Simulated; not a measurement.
HfGe: convergence with smearing width

Input of the first run (smearing width 0.3 eV); the others differ in this setting and in those tied to it:

The input input.yaml:

```yaml
crystal:
  lattice:
    - [3.93350939, 0.0, 0.0]
    - [-1.96675469, 3.40651905, 0.0]
    - [0.0, 0.0, 3.50961939]
  atoms:
    - { symbol: Hf, position: [0.0, 0.0, 0.5] }
    - { symbol: Ge, position: [0.33333333, 0.66666667, 0.5] }
hamiltonian:
  xc: pbe
  pseudopotentials: { kind: nc_fr, accuracy: standard }
magnetization:
  noncollinear: true
  spin_orbit: true
kpoints:
  mp_grid: { grid: [7, 7, 6] }
scf:
  occupations: { method: gaussian, width: 0.3 }
output:
  forces: true
  stress: true
  eigenvalues: true
```

Potentials or basis: PseudoDojo standard (PBE files).

The run is started by

```sh
$ dft run input.yaml --threads 2 --pin off --max-ram 5632MiB --backend cpu --events-out ev --progress --plain --runs-dir out
```

The cell was built by a generator and needn't be a form met in nature.

Hardware: 2 threads of Arm Neoverse N1 (shared host).

Problem. The values tried are 0.3 eV, 0.2 eV, 0.15 eV, 0.1 eV, 0.05 eV, 0.025 eV, 0.01 eV, 0.005 eV, loosest first. From which on does the pressure stay within 0.1 GPa of the tightest run that finished?

Solution. From 0.2 eV on.

| smearing width | energy less the tightest run, at zero smearing (meV/atom) | pressure (GPa) | SCF cycles | CPU time (s) | peak memory (GiB) |
| --- | --- | --- | --- | --- | --- |
| 0.3 eV | -3.02 | 37.61 | 8 | 58 | 0.69 |
| 0.2 eV | -2.06 | 37.71 | 8 | 59 | 0.69 |
| 0.15 eV | -1.60 | 37.75 | 8 | 58 | 0.69 |
| 0.1 eV | -0.91 | 37.76 | 8 | 58 | 0.69 |
| 0.05 eV | -0.28 | 37.76 | 8 | 58 | 0.68 |
| 0.025 eV | -0.09 | 37.76 | 10 | 66 | 0.69 |
| 0.01 eV | -0.02 | 37.76 | 11 | 74 | 0.69 |
| 0.005 eV | 0.00 | 37.75 | 11 | 68 | 0.69 |

Against the tightest run, the energy stays within 1 meV/atom from 0.1 eV on. Narrower smearing needs a denser k mesh, so at a fixed mesh the narrowest width isn't the most accurate. The tightest run that finished is the yardstick and may itself not be fully converged.

Caveat, for the tightest run too: the pressure on the cell as given is tens of GPa.
